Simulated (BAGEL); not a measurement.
# GeH4S (Ge(SH)H3) at HF/6-31G(d) (density fitting with qzvpp-jkfit, spherical functions)

Aim: the energy change on altering one bond length of GeH4S (Ge(SH)H3) at HF/6-31G* (density fitting with qzvpp-jkfit, spherical functions), from 2 runs. 

Program for the calculation: BAGEL 1.2.2.

1 further run of the same task is left out (set aside as unsound or not needed).

### 1 Starting point

The species is GeH4S (6 atoms), meant as a singlet with charge 0. SMILES: `[H][Ge]([H])([H])[SH]`. Geometry: a GFN2-xTB relaxation, a rough one for these elements and not checked as a minimum.

Bond lengths: Ge1–S2 2.194 Å, S2–H3 1.327 Å, Ge1–H4 1.492 Å, Ge1–H5 1.501 Å, Ge1–H6 1.501 Å. Angles: Ge1–S2–H3 94.3°, S2–Ge1–H4 107.2°, S2–Ge1–H5 110.9°, S2–Ge1–H6 110.5°, H4–Ge1–H5 109.9°, H4–Ge1–H6 109.6°, H5–Ge1–H6 108.7°.

### 2 The energy at HF/6-31G(d) (density fitting with qzvpp-jkfit, spherical functions)

job.json

```json
{ "bagel" : [

{
  "title" : "molecule",
  "basis" : "6-31gs.json",
  "df_basis" : "qzvpp-jkfit",
  "angstrom" : "true",
  "geometry" : [
    { "atom" : "Ge", "xyz" : [    0.201110,   -0.010780,   -0.503070 ] },
    { "atom" : "S", "xyz" : [    0.260440,    0.021500,    1.690160 ] },
    { "atom" : "H", "xyz" : [   -1.059390,    0.053950,    1.826060 ] },
    { "atom" : "H", "xyz" : [    1.614000,   -0.023310,   -0.982370 ] },
    { "atom" : "H", "xyz" : [   -0.508420,    1.199120,   -1.038330 ] },
    { "atom" : "H", "xyz" : [   -0.507750,   -1.240490,   -0.992450 ] }
  ]
},
{
  "title" : "hf"
},
{
  "title" : "print",
  "file" : "orbitals.molden",
  "orbitals" : "true"
}

]}
```

The basis set 6-31G* is read from a file made from the Basis Set Exchange's data (not shown).

Started as:

```
$ BAGEL_NUM_THREADS=1 BAGEL job.json > job.out
```

What it wrote:

```text
* using 1 threads per process

  ===============================================================
  ===============================================================

  *** Geometry ***

  { "atom" : "Ge", "xyz" : [      0.380043,     -0.020371,     -0.950665 ] },
  { "atom" : "S", "xyz" : [      0.492160,      0.040629,      3.193940 ] },
  { "atom" : "H", "xyz" : [     -2.001957,      0.101951,      3.450753 ] },
  { "atom" : "H", "xyz" : [      3.050018,     -0.044050,     -1.856410 ] },
  { "atom" : "H", "xyz" : [     -0.960775,      2.266008,     -1.962159 ] },
  { "atom" : "H", "xyz" : [     -0.959508,     -2.344186,     -1.875459 ] },

  Number of auxiliary basis functions:      466

  Since a DF basis is specified, we compute 2- and 3-index integrals:
    o Being stored without compression. Storage requirement is 0.013 GB

  Number of basis functions:       58
  Number of electrons      :       52

    * METHOD: MOLECULE                             0.20

  *** RHF ***

  === Nuclear Repulsion ===
   179.6263034462

      * DIIS with orbital gradients will be used.

  === RHF iteration (6-31gs.json) ===
      0      -2474.88519268          0.00834973           0.05
      1      -2474.91604472          0.00275858           0.05
      2      -2474.91885500          0.00118294           0.05
      3      -2474.91929104          0.00027294           0.05
      4      -2474.91931547          0.00005792           0.05
      5      -2474.91931811          0.00001084           0.05
      6      -2474.91931821          0.00000345           0.05
      7      -2474.91931822          0.00000078           0.05
      8      -2474.91931822          0.00000014           0.05
      9      -2474.91931822          0.00000006           0.05
     10      -2474.91931822          0.00000002           0.05
     11      -2474.91931822          0.00000001           0.05
    * SCF iteration converged.

    * Permanent dipole moment:
           (    0.379329,    -0.004589,     0.542590) a.u.

    * METHOD: HF                                   0.75

    * METHOD: PRINT                                0.01

  ===============================================================
```

Wall time 1.1 s (1 thread of Arm Neoverse V2, shared host).

### 3 The distorted shape

hf.json

```json
{ "bagel" : [

{
  "title" : "molecule",
  "basis" : "6-31gs.json",
  "df_basis" : "qzvpp-jkfit",
  "angstrom" : true,
  "geometry" : [
    { "atom" : "Ge", "xyz" : [       0.768200,       0.972991,      -0.111565 ] },
    { "atom" : "S", "xyz" : [       0.827530,       1.005271,       2.081665 ] },
    { "atom" : "H", "xyz" : [      -0.492300,       1.037721,       2.217565 ] },
    { "atom" : "H", "xyz" : [       2.181090,       0.960461,      -0.590865 ] },
    { "atom" : "H", "xyz" : [       0.058670,       2.182891,      -0.646825 ] },
    { "atom" : "H", "xyz" : [      -0.507750,      -1.240490,      -0.992450 ] }
  ]
},

{ "title" : "hf" },

{ "title" : "print", "file" : "orbitals.molden", "orbitals" : true }

]}
```

The basis set 6-31G* is read from a file made from the Basis Set Exchange's data (not shown).

Started as:

```
$ BAGEL_NUM_THREADS=1 BAGEL hf.json > hf.out
```

What it wrote:

```text
* using 1 threads per process

  ===============================================================
  ===============================================================

  *** Geometry ***

  { "atom" : "Ge", "xyz" : [      1.451688,      1.838687,     -0.210827 ] },
  { "atom" : "S", "xyz" : [      1.563805,      1.899687,      3.933777 ] },
  { "atom" : "H", "xyz" : [     -0.930312,      1.961008,      4.190591 ] },
  { "atom" : "H", "xyz" : [      4.121663,      1.815008,     -1.116573 ] },
  { "atom" : "H", "xyz" : [      0.110870,      4.125066,     -1.222322 ] },
  { "atom" : "H", "xyz" : [     -0.959508,     -2.344186,     -1.875459 ] },

  Number of auxiliary basis functions:      466

  Since a DF basis is specified, we compute 2- and 3-index integrals:
    o Being stored without compression. Storage requirement is 0.013 GB

  Number of basis functions:       58
  Number of electrons      :       52

    * METHOD: MOLECULE                             0.19

  *** RHF ***

  === Nuclear Repulsion ===
   173.7838275829

      * DIIS with orbital gradients will be used.

  === RHF iteration (6-31gs.json) ===
      0      -2474.75166392          0.00864786           0.05
      1      -2474.78753266          0.00340627           0.05
      2      -2474.79151656          0.00142624           0.05
      3      -2474.79221808          0.00032346           0.05
      4      -2474.79227385          0.00007879           0.05
      5      -2474.79228059          0.00002140           0.05
      6      -2474.79228116          0.00000683           0.05
      7      -2474.79228122          0.00000207           0.05
      8      -2474.79228123          0.00000060           0.05
      9      -2474.79228123          0.00000030           0.05
     10      -2474.79228123          0.00000010           0.05
     11      -2474.79228123          0.00000003           0.05
     12      -2474.79228123          0.00000001           0.05
     13      -2474.79228123          0.00000000           0.05
    * SCF iteration converged.

    * Permanent dipole moment:
           (   -0.081699,    -0.848153,     0.015696) a.u.

    * METHOD: HF                                   0.85

    * METHOD: PRINT                                0.01

  ===============================================================
```

Run time: 1.2 s. Hardware: 1 thread of Arm Neoverse V2, shared host.

### 4 Summary of results

At HF/6-31G* (density fitting with qzvpp-jkfit, spherical functions):

```
                                                          quantity           value
                                         first shape: total energy  -2474.91932 Eh
                                        first shape: dipole moment          1.68 D
                                          first shape: HOMO energy       -10.12 eV
                                          first shape: LUMO energy         3.02 eV
                                        first shape: HOMO–LUMO gap        13.15 eV
                                     distorted shape: total energy  -2474.79228 Eh
                                    distorted shape: dipole moment          2.17 D
                                      distorted shape: HOMO energy        -8.85 eV
                                      distorted shape: LUMO energy         0.44 eV
                                    distorted shape: HOMO–LUMO gap         9.29 eV
energy change with the Ge1–H6 bond stretched from 1.501 to 2.702 Å        3.457 eV
```

What this shows: One bond (distorted shape) is far stretched, which a spin-restricted single reference describes badly; a broken-symmetry solution may lie lower. With the Ge1–H6 bond stretched from 1.501 to 2.702 Å the energy rises by 3.46 eV (80 kcal/mol). The first shape isn't relaxed at this level, so the change isn't measured from a minimum. A restricted reference can't describe the breaking bond well at this length.
